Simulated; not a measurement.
# Th2S (antiCdI2): a single-point run

The task is a single-point run on Th2S (antiCdI2). The structure is shown as the input types it.

Method: DFT PBEsol, scalar-relativistic, plane waves, PAW.

## 1. The system as given

The structure is trigonal, space group P-3m1 (No. 164). The conventional cell has a = 3.869 Å, b = 3.869 Å, c = 6.468 Å, α = 90.00°, β = 90.00°, γ = 120.00°. Around Th (site symmetry 3m) lie 3 S at 2.82 Å. S (site symmetry -3m) has 6 Th at 2.82 Å as nearest neighbours.

As a file:

```cif
data_structure
_symmetry_space_group_name_H-M 'P 1'
_symmetry_Int_Tables_number 1
_cell_length_a 3.8688
_cell_length_b 3.8688
_cell_length_c 6.4682
_cell_angle_alpha 90.000
_cell_angle_beta 90.000
_cell_angle_gamma 120.000
_cell_volume 83.84
loop_
_atom_site_label
_atom_site_type_symbol
_atom_site_fract_x
_atom_site_fract_y
_atom_site_fract_z
_atom_site_occupancy
Th1 Th 0.33333 0.66667 0.26544 1
Th2 Th 0.66667 0.33333 0.73456 1
S1 S 0.00000 0.00000 0.00000 1
```

## 2. Input and run

input.yaml reads:

```yaml
crystal:
  lattice:
    - [3.868787244005, -1.077350859155e-10, 0.0]
    - [-1.934393621909, 3.350468035199, 0.0]
    - [0.0, 0.0, 6.4682044328]
  atoms:
    - { symbol: Th, position: [0.3333333333333, 0.6666666666667, 0.2654443843] }
    - { symbol: Th, position: [0.6666666666667, 0.3333333333333, 0.7345556157] }
    - { symbol: S, position: [0.0, 0.0, 0.0] }
basis:
  ecutwfc: "30 meV"
  ecutrho_ratio: 4
kpoints:
  mp_grid: { grid: [10, 10, 6] }
hamiltonian:
  xc: pbesol
scf:
  occupations: { method: gaussian, width: 0.05 }
  max_iter: 60
output:
  forces: true
  stress: true
```

Run with:

```bash
$ dft run input.yaml --threads 4 --pin off --max-ram 4096MiB --backend cpu --events-out ev --progress --plain --runs-dir out
```

Q: Will this input give a usable result? If not, why, and what should change?

The program refused the input before any cycle. It says: «inconsistent input (basis.ecutwfc, kpoints): the smallest per-k basis holds n_pw = 0 plane waves (k-point 1, counted from 0 among those solved) but the deck needs at least 16 band(s) per channel ...»

Look at the input: basis.ecutwfc is 30 meV. The unit is at fault. At this value the smallest basis holds 0 plane waves, fewer than the 16 bands to be solved.

Fix: set basis.ecutwfc to 420.

Cost: the run behind this (3 atoms in its input) lasted 0.15 s of wall time on 4 threads of Arm Neoverse V1, with a peak memory of 0.089 GiB. The host was shared with other jobs. The program was a development build.
